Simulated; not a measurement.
# ErSbPb4: what a guessed cell relaxes into, part 3 of 3

Where does this trial cell of ErSbPb4 go when cell and atoms are let free?

DFT PBE, scalar-relativistic, plane waves, PAW; 4f electrons in the core of a trivalent norm-conserving potential. The steps go on from the part before.

## (4) Full relaxation

The end of the coarse run is made exact in the group found at a tolerance of 0.06 Å and reduced to its primitive cell.

input.yaml reads:

```yaml
crystal:
  lattice:
    - [5.5993515942, 0.0, 0.0]
    - [0.0, 5.5993515942, 0.0]
    - [0.0, 0.0, 9.3071377785]
  atoms:
    - { symbol: Er, position: [0.5, 0.5, 0.5] }
    - { symbol: Sb, position: [0.0, 0.0, 0.0] }
    - { symbol: Pb, position: [0.5, 0.0, 0.0] }
    - { symbol: Pb, position: [0.0, 0.5, 0.0] }
    - { symbol: Pb, position: [0.0, 0.0, 0.3388327985] }
    - { symbol: Pb, position: [0.0, 0.0, 0.6611672015] }
basis:
  ecutwfc: 770
kpoints:
  mp_grid: { grid: [8, 8, 4] }
hamiltonian:
  xc: pbe
  pseudopotentials:
    kind: paw
    paw: { Er: "pseudopotentials/pbe/nc/lanthanide_3plus/Er.nc.paw" }
scf:
  occupations: { method: gaussian, width: 0.1 }
output:
  forces: true
  stress: true
  eigenvalues: true
  write_density: true
  write_potential: true
  elf: true
  volumetric_format: npy
relax:
  adjacent_minimum: "off"
  f_tol: 0.01
  max_steps: 80
  cell: { stress_tol: 0.05 }
```

Command:

```
$ dft run input.yaml --threads 1 --pin off --max-ram 2560MiB --backend cpu --events-out ev --progress --plain --runs-dir out
```

The log of the run:

```text
Warning: RAYON_NUM_THREADS=1 ignored (pool sized by the plan → 1); use --threads N
Er: read from a norm-conserving record beside PAW files; such a site has no one-centre terms, and under a hybrid no exact exchange with its core (scaled_semilocal), whatever hamiltonian.pseudopotentials.frozen_core_exchange says
Engine: dft, x86_64-unknown-linux-gnu
Pseudopotentials: kind: paw
Pseudopotential: Er, nc, valence charge 11, recommended cutoff 761.918815 eV (normal), <dir>
Pseudopotential: Sb, paw, valence charge 15, recommended cutoff 420 eV (normal), Sb.paw
Pseudopotential: Pb, paw, valence charge 14, recommended cutoff 420 eV (normal), Pb.paw
Functional definition: PBE
  parameter kappa = 0.804
  parameter beta = 0.06672455060314922
  exchange = pbe_x(kappa = kappa, mu = beta*pi^2/3)
  correlation = pbe_c(beta = beta)
Crystal: 6 atoms, lattice volume = 291.804 Å³
Basis set: ecut = 770 eV, 14147 PW (Γ), exchange–correlation on 108×108×180 points (8 copies of the dense FFT grid, shifted against one another)
Bands: 50, of which v1, the nominal top of the filled ones, is band 41 counted from 1 (40 counted from 0)
Symmetry: 16 space group operations
Space group: P4/mmm (ITA 123), of the structure as read, at distance tolerance 6.6e-5 Å
k-points: 45 of 256
Non-local potential: Er, projectors of the file, l = 0: 2, l = 1: 2, l = 2: 2, l = 3: 1
Non-local potential: Sb, projectors of the file, l = 0: 2, l = 1: 2, l = 2: 2, l = 3: 2
Non-local potential: Pb, projectors of the file, l = 0: 2, l = 1: 2, l = 2: 2, l = 3: 2
PAW form: soft (Blöchl's): semilocal exchange-correlation on the pseudo side does not see the compensation charge
PAW one-centre angular grid: Sb, 590 points (default); XC on 64 Gauss nodes
PAW one-centre angular grid: Pb, 590 points (default); XC on 64 Gauss nodes
Initial density: superposition of atomic densities (chi_scale 0.1, normalization cell, long waves kept (reshape's long-wave potential 0.23 eV rms))
Initial wavefunctions: pseudopotential atomic-orbital guess
Functional: x = pbe(κ = 0.804, μ = 0.2195149727645171), c = pbe(β = 0.06672455060314922)
SCF iter   1: F=—  HF=-55336.163166 eV  |F-HF|=—  |Δ(HF+E_count)|=         —  Δρ=4.33e-2  dr2=4.18e1  ethr=3.10e-3  ⟨swp⟩=7.8  Hψ=9271  notcnv=0
preconditioner: auto → LDOS  [metal: Δε(μ)=0.013 eV  Ē_g=12.262 eV  σ=0.100 eV  W_gap=0.08  n_scr=46 (ndim 8)  ℏωp=17.4 eV  f_vac=0.037  D(μ)=9.19/eV (n_scr^D=66)  β→1.0]
SCF iter   2: F=—  HF=-55334.522385 eV  |F-HF|=—  |Δ(HF+E_count)|=    1.64e0  Δρ=2.43e-2  dr2=9.95e0  ethr=3.10e-3  ⟨swp⟩=4.8  Hψ=5110  notcnv=0  defer=68
preconditioner: auto → Kerker (q_TF=auto, 2.208 Å⁻¹)  [metal: Δε(μ)=0.032 eV  Ē_g=5.518 eV  σ=0.100 eV  W_gap=0.18  n_scr=46 (ndim 8)  ℏωp=10.2 eV  f_vac=0.006  D(μ)=5.26/eV (n_scr^D=36)  β→0.5]
SCF iter   3: F=—  HF=-55333.279134 eV  |F-HF|=—  |Δ(HF+E_count)|=    1.24e0  Δρ=8.34e-3  dr2=1.61e0  ethr=3.10e-3  ⟨swp⟩=3.6  Hψ=4452  notcnv=0  defer=89
SCF iter   4: F=—  HF=-55333.151305 eV  |F-HF|=—  |Δ(HF+E_count)|=   1.28e-1  Δρ=3.92e-3  dr2=2.34e-1  ethr=1.96e-3  ⟨swp⟩=3.1  Hψ=2939  notcnv=0  defer=87
SCF iter   5: F=—  HF=-55333.120395 eV  |F-HF|=—  |Δ(HF+E_count)|=   3.09e-2  Δρ=1.30e-3  dr2=3.98e-2  ethr=2.85e-4  ⟨swp⟩=3.3  Hψ=3145  notcnv=0  defer=83
SCF iter   6: F=—  HF=-55333.118286 eV  |F-HF|=—  |Δ(HF+E_count)|=   2.11e-3  Δρ=6.51e-4  dr2=5.09e-3  ethr=4.85e-5  ⟨swp⟩=1.8  Hψ=2303  notcnv=0  defer=80
SCF iter   7: F=—  HF=-55333.118109 eV  |F-HF|=—  |Δ(HF+E_count)|=   1.76e-4  Δρ=3.49e-4  dr2=1.62e-3  ethr=6.21e-6  ⟨swp⟩=2.0  Hψ=3576  notcnv=0  defer=80
SCF iter   8: F=—  HF=-55333.118102 eV  |F-HF|=—  |Δ(HF+E_count)|=   7.39e-6  Δρ=1.71e-4  dr2=8.52e-4  ethr=1.97e-6  ⟨swp⟩=2.0  Hψ=2445  notcnv=0  defer=80
SCF iter   9: F=—  HF=-55333.118081 eV  |F-HF|=—  |Δ(HF+E_count)|=   2.15e-5  Δρ=5.21e-5  dr2=3.10e-5  ethr=1.04e-6  ⟨swp⟩=1.9  Hψ=2364  notcnv=0  defer=80
SCF iter  10: F=—  HF=-55333.118198 eV  |F-HF|=—  |Δ(HF+E_count)|=   1.17e-4  Δρ=1.64e-5  dr2=2.27e-6  ethr=3.78e-8  ⟨swp⟩=2.0  Hψ=2775  notcnv=0  defer=81
SCF iter  11: F=—  HF=-55333.118199 eV  |F-HF|=—  |Δ(HF+E_count)|=   7.15e-7  Δρ=4.49e-6  dr2=2.06e-7  ethr=2.77e-9  ⟨swp⟩=2.0  Hψ=2870  notcnv=0  defer=81
SCF iter  12: F=-55333.118199 eV  HF=-55333.118199 eV  |F-HF|=1.51e-9  |Δ(HF+E_count)|=   5.68e-8  Δρ=1.91e-6  dr2=3.31e-8  ethr=1.22e-10  ⟨swp⟩=20.9  Hψ=18875  notcnv=0
SCF 1 converged in 12 iterations: F = -55333.118199 eV  dr2 = 3.31e-8
relax step   1: F+E_penalty+E_count = -55333.11819890 eV  Δ(F+E_penalty+E_count) = +0.000e0 eV  max|allowed force component| = 1.710e-1 eV/Å  Δτ_max = 0.0000 Å  P = +0.034 GPa  Ω = 291.804 Å³  (12 SCF iters, dr2 threshold 1.00e-7 eV, accepted)
Crystal: 6 atoms, lattice volume = 292.080 Å³
Basis set: ecut = 770 eV, 14165 PW (Γ), exchange–correlation on 108×108×180 points (8 copies of the dense FFT grid, shifted against one another)
Initial density: handed on by an earlier stage of this run
Initial wavefunctions: those handed on with the density
iter 1 solved again at ethr=4.46e-5 eV; its pass at ethr=3.10e-3 eV (dr2=3.66e-2 eV) is discarded
SCF iter   1: F=—  HF=-55333.227789 eV  |F-HF|=—  |Δ(HF+E_count)|=         —  Δρ=1.45e-3  dr2=3.73e-2  ethr=4.46e-5  ⟨swp⟩=1.8  Hψ=13228  notcnv=0
preconditioner: auto → LDOS  [metal: Δε(μ)=0.007 eV  Ē_g=13.439 eV  σ=0.100 eV  W_gap=0.04  n_scr=46 (ndim 8)  ℏωp=17.4 eV  f_vac=0.017  D(μ)=4.93/eV (n_scr^D=28)  β→1.0]
SCF iter   2: F=—  HF=-55333.222694 eV  |F-HF|=—  |Δ(HF+E_count)|=   5.09e-3  Δρ=4.26e-4  dr2=1.58e-3  ethr=4.46e-5  ⟨swp⟩=2.0  Hψ=2565  notcnv=0
SCF iter   3: F=—  HF=-55333.222713 eV  |F-HF|=—  |Δ(HF+E_count)|=   1.81e-5  Δρ=1.71e-4  dr2=9.17e-5  ethr=1.93e-6  ⟨swp⟩=2.0  Hψ=3792  notcnv=0
SCF iter   4: F=—  HF=-55333.222800 eV  |F-HF|=—  |Δ(HF+E_count)|=   8.75e-5  Δρ=6.14e-5  dr2=2.03e-5  ethr=1.12e-7  ⟨swp⟩=2.0  Hψ=3988  notcnv=0
SCF iter   5: F=—  HF=-55333.222798 eV  |F-HF|=—  |Δ(HF+E_count)|=   2.56e-6  Δρ=2.07e-5  dr2=2.78e-6  ethr=2.47e-8  ⟨swp⟩=2.0  Hψ=3573  notcnv=0
SCF iter   6: F=-55333.222797 eV  HF=-55333.222797 eV  |F-HF|=1.19e-7  |Δ(HF+E_count)|=   6.15e-8  Δρ=6.49e-6  dr2=2.50e-7  ethr=7.32e-10  ⟨swp⟩=15.6  Hψ=19926  notcnv=0
SCF 2 converged in 6 iterations: F = -55333.222797 eV  dr2 = 2.50e-7
relax step   2: F+E_penalty+E_count = -55333.22279736 eV  Δ(F+E_penalty+E_count) = -1.046e-1 eV  max|allowed force component| = 1.483e-1 eV/Å  Δτ_max = 0.0162 Å  P = +0.002 GPa  Ω = 292.080 Å³  energy of the carried Pulay correction = -2.099e-6 eV  (6 SCF iters, dr2 threshold 6.00e-7 eV, accepted)
Crystal: 6 atoms, lattice volume = 290.881 Å³
Basis set: ecut = 770 eV, 14101 PW (Γ), exchange–correlation on 108×108×180 points (8 copies of the dense FFT grid, shifted against one another)
iter 1 solved again at ethr=3.05e-6 eV; its pass at ethr=3.10e-3 eV (dr2=2.50e-3 eV) is discarded
SCF iter   1: F=—  HF=-55333.235800 eV  |F-HF|=—  |Δ(HF+E_count)|=         —  Δρ=7.97e-4  dr2=2.67e-3  ethr=3.05e-6  ⟨swp⟩=2.6  Hψ=13757  notcnv=0
preconditioner: auto → LDOS  [metal: Δε(μ)=0.017 eV  Ē_g=13.415 eV  σ=0.100 eV  W_gap=0.10  n_scr=50 (ndim 8)  ℏωp=17.4 eV  f_vac=0.012  D(μ)=5.15/eV (n_scr^D=36)  β→1.0]
SCF iter   2: F=—  HF=-55333.235350 eV  |F-HF|=—  |Δ(HF+E_count)|=   4.50e-4  Δρ=3.41e-4  dr2=6.57e-4  ethr=3.05e-6  ⟨swp⟩=2.0  Hψ=3632  notcnv=0
SCF iter   3: F=—  HF=-55333.235250 eV  |F-HF|=—  |Δ(HF+E_count)|=   9.99e-5  Δρ=1.64e-4  dr2=9.83e-5  ethr=8.01e-7  ⟨swp⟩=2.2  Hψ=3654  notcnv=0
SCF iter   4: F=—  HF=-55333.235320 eV  |F-HF|=—  |Δ(HF+E_count)|=   7.01e-5  Δρ=3.21e-5  dr2=3.85e-6  ethr=1.20e-7  ⟨swp⟩=2.0  Hψ=3533  notcnv=0
SCF iter   5: F=-55333.235321 eV  HF=-55333.235321 eV  |F-HF|=8.32e-8  |Δ(HF+E_count)|=   5.17e-7  Δρ=9.48e-6  dr2=3.67e-7  ethr=7.32e-10  ⟨swp⟩=16.0  Hψ=20733  notcnv=0
SCF 3 converged in 5 iterations: F = -55333.235321 eV  dr2 = 3.67e-7
relax step   3: F+E_penalty+E_count = -55333.23532075 eV  Δ(F+E_penalty+E_count) = -1.252e-2 eV  max|allowed force component| = 6.037e-2 eV/Å  Δτ_max = 0.0271 Å  P = +0.095 GPa  Ω = 290.881 Å³  energy of the carried Pulay correction = +7.027e-6 eV  (5 SCF iters, dr2 threshold 6.00e-7 eV, accepted)
[... 10 lines left out ...]
relax step   4: F+E_penalty+E_count = -55333.23640746 eV  Δ(F+E_penalty+E_count) = -1.087e-3 eV  max|allowed force component| = 4.021e-3 eV/Å  Δτ_max = 0.0068 Å  P = +0.019 GPa  Ω = 291.929 Å³  energy of the carried Pulay correction = -9.474e-7 eV  (5 SCF iters, dr2 threshold 2.28e-7 eV, accepted)
Initial wavefunctions: pseudopotential atomic-orbital guess (no wavefunctions were taken with the density)
iter 1 solved again at ethr=3.54e-7 eV; its pass at ethr=3.10e-3 eV (dr2=2.90e-4 eV) is discarded
SCF iter   1: F=—  HF=-55333.236249 eV  |F-HF|=—  |Δ(HF+E_count)|=         —  Δρ=1.16e-5  dr2=7.66e-8  ethr=3.54e-7  ⟨swp⟩=4.1  Hψ=16239  notcnv=0
eigensolver tolerance schedule: the retry pair's looser diagonalisation over-reported the residual by 3783.75 of it (diagonalisation noise at 0.76 of the residual, at the tolerance the schedule requests for it); recorded, not acted on — ethr = c·dr2/N_el stays at c = 1.0e-1
preconditioner: auto → LDOS  [metal: Δε(μ)=0.030 eV  Ē_g=13.410 eV  σ=0.100 eV  W_gap=0.17  n_scr=50 (ndim 8)  ℏωp=17.4 eV  f_vac=0.012  D(μ)=5.30/eV (n_scr^D=36)  β→1.0]
SCF iter   2: F=—  HF=-55333.236452 eV  |F-HF|=—  |Δ(HF+E_count)|=   2.03e-4  Δρ=2.55e-6  dr2=2.43e-8  ethr=9.35e-11  ⟨swp⟩=3.8  Hψ=5730  notcnv=0
SCF iter   3: F=—  HF=-55333.236452 eV  |F-HF|=—  |Δ(HF+E_count)|=   7.49e-9  Δρ=8.96e-7  dr2=1.70e-9  ethr=2.97e-11  ⟨swp⟩=2.0  Hψ=3702  notcnv=0
SCF iter   4: F=—  HF=-55333.236452 eV  |F-HF|=—  |Δ(HF+E_count)|=   1.01e-9  Δρ=2.09e-7  dr2=3.38e-10  ethr=2.07e-12  ⟨swp⟩=2.0  Hψ=3613  notcnv=0
SCF iter   5: F=—  HF=-55333.236452 eV  |F-HF|=—  |Δ(HF+E_count)|=  3.64e-11  Δρ=1.00e-7  dr2=6.93e-11  ethr=1.00e-12  ⟨swp⟩=1.9  Hψ=3444  notcnv=0
SCF iter   6: F=-55333.236452 eV  HF=-55333.236452 eV  |F-HF|=4.37e-11  |Δ(HF+E_count)|=  2.91e-11  Δρ=6.64e-8  dr2=2.39e-11  ethr=1.00e-12  ⟨swp⟩=10.3  Hψ=12772  notcnv=0
SCF 5 converged in 6 iterations: F = -55333.236452 eV  dr2 = 2.39e-11
relax step   5: F+E_penalty+E_count = -55333.23645232 eV  Δ(F+E_penalty+E_count) = -4.486e-5 eV  max|allowed force component| = 4.049e-3 eV/Å  Δτ_max = 0.0000 Å  P = +0.020 GPa  Ω = 291.929 Å³  stress off target by 2.69e-2 GPa  SCF on the basis re-selected at this cell (its energy is not comparable with the rows above)  (6 SCF iters)
basis re-selected at this cell: Δ(F+E_penalty+E_count) = -4.486e-5 eV, ΔP = +0.000 GPa vs the last step (what re-selecting the basis moved, of the pressure what is left beyond the Pulay correction that the steps carried, after the strain that the cell walked since its last selection, with what the two solves' SCF thresholds leave and, on support functions, any second-order correction that the steps lacked; it is no measure of the basis error at this ecutwfc). This SCF's stress stands 2.69e-2 GPa from its target on what of the cell is left free (relax.cell.stress_tol is 5.00e-2 GPa) and its largest allowed force component is 4.05e-3 eV/Å (relax.f_tol is 1.00e-2 eV/Å): within both
SCF converged after 6 iterations
Free energy (F): -55333.236452 eV
Harris-Foulkes:  -55333.236452 eV  (|F-HF|=4.37e-11)
Internal energy: -55333.209975 eV  (E = F + TS)
E sigma→0 (E₀):  -55333.223214 eV
Entropy (-TS):   -0.026477 eV (-4.413 meV/atom)
Fermi energy:    5.479304 eV
--- Per-component energies (eV) ---
  E_band       = -903.731252
  E_kinetic    = 1652.953066
  E_local      = -9675.521092  (includes V_loc(G=0)·N_el)
  E_nonlocal   = 1755.371782
  E_hartree    = 4009.747311
  E_xc         = -1326.257388
  E_vxc        = -821.842468  (∫ρ·V_xc dr)
  E_paw        = -46198.111757  (= ΣΔE_a)
  E_vpaw       = -1834.187266  (= ΣTr[D̂ρ^β])
  E_aug_tail   = -0.000003  (compensation charges beyond the density's cutoff)
  E_ewald      = -5551.391894
  E_smearing   = -0.026477  (= −TS)
  E_closure    = 0.000000  (closes the sum)
  Σ components = -55333.236452   (vs F -55333.236452, Δ=0.00e0)
--- Forces (eV/Å), atoms counted from 1 ---
  atom   1  Er    -0.00000000     0.00000000     0.00000000
  atom   2  Sb     0.00000000    -0.00000000     0.00000000
  atom   3  Pb     0.00000000    -0.00000000     0.00000000
  atom   4  Pb    -0.00000000     0.00000000     0.00000000
  atom   5  Pb    -0.00000000    -0.00000000     0.00404859
  atom   6  Pb     0.00000000     0.00000000    -0.00404859
  max |Σ_I F_I| component: 3.75e-29 eV/Å
--- Stress (GPa, compression-positive) ---
        0.026865       0.000000      -0.000000
        0.000000       0.026865       0.000000
       -0.000000       0.000000       0.005485
  P = ⅓ Tr σ = 0.0197 GPa (0.197 kbar)
--- Band table (eV; the first three rows and the last of 45) ---
  k-point 0: bands = ["-48.3146", "-23.7218", "-23.6765", "-23.6707", "-23.6501", "-23.6501", "-21.9981", "-21.9122", "-21.9122", "-11.9238", "-11.7275", "-11.7213", "-11.7112", "-11.6941", "-11.6941", "-11.6877", "-11.6663", "-11.6663", "-11.6528", "-11.6186", "-11.4834", "-11.4834", "-11.3669", "-11.3642", "-11.3431", "-11.3413", "-11.2869", "-11.2869", "-11.2241", "-5.9536", "-3.2863", "-2.2745", "-2.2742", "-0.3106", "1.2286", "1.2286", "3.6428", "4.3806", "5.1382", "5.2894", "5.2894", "5.7446", "5.7446", "5.8598", "6.0231", "6.3354", "6.3877", "6.6516", "6.8272", "6.8272"]
  k-point 1: bands = ["-48.3146", "-23.7218", "-23.6765", "-23.6707", "-23.6501", "-23.6501", "-21.9981", "-21.9122", "-21.9122", "-11.9162", "-11.7275", "-11.7213", "-11.7200", "-11.6949", "-11.6949", "-11.6885", "-11.6663", "-11.6663", "-11.6528", "-11.6186", "-11.4806", "-11.4806", "-11.3669", "-11.3645", "-11.3430", "-11.3409", "-11.2889", "-11.2889", "-11.2227", "-5.9431", "-3.5097", "-2.2744", "-1.9247", "-0.1820", "1.2362", "1.2362", "2.5466", "4.2495", "5.1023", "5.1023", "5.7342", "5.8698", "5.8698", "6.0774", "6.2053", "6.3358", "6.5739", "6.8615", "6.8615", "7.4012"]
  k-point 2: bands = ["-48.3146", "-23.7218", "-23.6764", "-23.6707", "-23.6501", "-23.6501", "-21.9981", "-21.9122", "-21.9122", "-11.9079", "-11.7298", "-11.7275", "-11.7213", "-11.6958", "-11.6958", "-11.6889", "-11.6664", "-11.6664", "-11.6528", "-11.6186", "-11.4778", "-11.4778", "-11.3670", "-11.3648", "-11.3429", "-11.3406", "-11.2908", "-11.2908", "-11.2213", "-5.9323", "-3.6658", "-2.2744", "-1.6433", "0.0749", "1.2439", "1.2439", "1.7041", "4.1365", "4.9739", "4.9739", "5.6481", "5.9297", "5.9297", "6.2497", "6.3362", "6.7247", "6.9062", "6.9062", "7.0033", "7.6042"]
  k-point 44: bands = ["-48.3146", "-23.7130", "-23.6734", "-23.6698", "-23.6497", "-23.6497", "-21.9980", "-21.9127", "-21.9127", "-11.8115", "-11.8115", "-11.7478", "-11.6929", "-11.6929", "-11.6910", "-11.6818", "-11.6785", "-11.6598", "-11.6492", "-11.6492", "-11.4825", "-11.4825", "-11.3675", "-11.3616", "-11.3436", "-11.3396", "-11.2900", "-11.2900", "-11.2282", "-5.0525", "-3.5318", "-3.4268", "-3.4268", "-1.0673", "2.2377", "3.5279", "3.5949", "3.5949", "4.5945", "5.2797", "5.2797", "6.3443", "6.3443", "6.4181", "6.5179", "6.6302", "6.6302", "6.7781", "7.1675", "7.9924"]
--- Relaxed structure (4 steps of the walk, 4 accepted, 1 SCFs on fresh bases) ---
  F+E_penalty+E_count = -55333.23645232 eV   max|allowed force component| = 4.049e-3 eV/Å   (the final SCF, on the basis selected at the relaxed cell)
  cell:  # Å, volume = 291.9289 Å³
    - [5.708097733715641, 4.06463007380854e-34, -7.314799104865768e-34]
    - [-2.438778044285124e-34, 5.708097733715641, 6.09694511071281e-35]
    - [-1.3512412832346262e-33, 1.0134228440331304e-34, 8.959717111247476]
  atoms:
    - { symbol: Er, position: [0.49999999999999994, 0.49999999999999994, 0.49999999999999994] }
    - { symbol: Sb, position: [-8.63520519496882e-35, 2.1716693961175543e-34, 6.212878464039767e-20] }
    - { symbol: Pb, position: [0.49999999999999994, 1.1136019701889666e-33, 6.212878464039778e-20] }
    - { symbol: Pb, position: [-2.961948425466009e-35, 0.49999999999999994, 6.212878464039779e-20] }
    - { symbol: Pb, position: [2.2834396710645435e-34, -6.768496511347618e-34, 0.33490496114833723] }
    - { symbol: Pb, position: [-1.8440100209211668e-34, -6.768496511347617e-34, 0.6650950388516625] }
```

It took 19 min on 1 thread of Intel Xeon at 2.50GHz (Skylake/Cascade Lake), shared host; peak memory 1.4 GiB.

Step by step:

| step | energy from step 1 (eV/cell) | largest force component (eV/Å) | pressure (GPa) | volume (Å³) |
| --- | --- | --- | --- | --- |
| 1 | 0.0000 | 0.1710 | 0.03 | 291.80 |
| 2 | -0.1046 | 0.1483 | 0.00 | 292.08 |
| 3 | -0.1171 | 0.0604 | 0.10 | 290.88 |
| 4 | -0.1182 | 0.0040 | 0.02 | 291.93 |
| 5 | -0.1183 | 0.0040 | 0.02 | 291.93 |

Step 1 is the start. Step 5 repeats the geometry before it on a plane-wave basis chosen anew for that cell, so its energy need not be comparable with the rows above.

|  | before | after | change |
| --- | --- | --- | --- |
| a (Å) | 5.599 | 5.708 | +1.9 % |
| b (Å) | 5.599 | 5.708 | +1.9 % |
| c (Å) | 9.307 | 8.960 | -3.7 % |
| volume (Å³/atom) | 48.63 | 48.65 | 0.0 % |
| shortest distance (Å) | 2.800 | 2.854 | +1.9 % |
| space group (0.01 Å) | P4/mmm | P4/mmm | same |

Forces and stress were held to the start's 16 operations: a distortion of lower symmetry was not tested.

Density in a lattice plane of the grid's cell (edges 5.71 and 8.96 Å, at 0.000 of the third edge), which holds Sb and Pb.

Ten even steps from '0' (0.02 e/Å³) to '9' (23.12 e/Å³):
```
3100000121000001
0000000000000000
0000000000000000
0000000000000000
0000000000000000
3200000000000002
4200000000000002
1100000000000001
0000000000000000
0000000000000000
0000000000000000
1100000000000001
4200000000000002
3200000000000002
0000000000000000
0000000000000000
0000000000000000
0000000000000000
3100000121000001
9400000242000004
```
Columns run along the first of these edges and rows up along the second, over one cell in 16 and 20 even steps from the bottom left corner. Atoms in the plane (fractional): Sb at (1.00, 0.00), Pb at (0.50, 0.00), Pb at (0.00, 0.33), Pb at (1.00, 0.67).

ELF in the same plane.

Values, 12 rows by 8 columns:
```
0.27 0.40 0.34 0.39 0.37 0.39 0.34 0.40
0.41 0.34 0.17 0.24 0.33 0.24 0.17 0.34
0.34 0.38 0.28 0.13 0.13 0.13 0.28 0.38
0.00 0.32 0.38 0.19 0.10 0.19 0.38 0.32
0.33 0.39 0.34 0.17 0.09 0.17 0.34 0.39
0.28 0.27 0.24 0.15 0.09 0.15 0.24 0.27
0.33 0.39 0.34 0.17 0.09 0.17 0.34 0.39
0.00 0.32 0.38 0.19 0.10 0.19 0.38 0.32
0.34 0.38 0.28 0.13 0.13 0.13 0.28 0.38
0.41 0.34 0.17 0.24 0.33 0.24 0.17 0.34
0.27 0.40 0.34 0.39 0.37 0.39 0.34 0.40
0.00 0.24 0.41 0.31 0.00 0.31 0.41 0.24
```
Columns run along the first of these edges and rows up along the second, over one cell in 8 and 12 even steps from the bottom left corner. Atoms in the plane (fractional): Sb at (1.00, 0.00), Pb at (0.50, 0.00), Pb at (0.00, 0.33), Pb at (1.00, 0.67).

Both are smooth fields of the valence electrons: close to the nuclei they are not physical.

Maxima of ELF outside the ion cores: 0.49 beside Sb, off the lines to its neighbours, 1.3 Å from Sb.

## (5) What came out

What follows sums up all 3 parts. Changes of volume or cell count from the first structure of part 1.

```
                              quantity                                                                      value
symmetry at the end (tolerance 0.05 Å)                                               space group P4/mmm (No. 123)
                     conventional cell  a = 5.708 Å, b = 5.708 Å, c = 8.960 Å, α = 90.00°, β = 90.00°, γ = 90.00°
                                volume                                                              48.65 Å³/atom
              energy over the elements                                                              +0.89 eV/atom
                       gap on the mesh                                                               none (metal)
```

The space group P4/mmm (No. 123) is kept, and the volume per atom grows by 80.4 % from the first guess. With a positive formation energy it can't be a ground state. No finished test with a distortion of lower symmetry is shown, so the end may be a saddle point. The runs treat Er, Pb, Sb without spin-orbit coupling. Where forces pass 15 eV/Å atoms stand far too close, the PAW spheres overlap strongly and those numbers are rough. The lanthanide's 4f electrons sit in the core of its potential, so it is trivalent by construction and shows no f bands or moments.

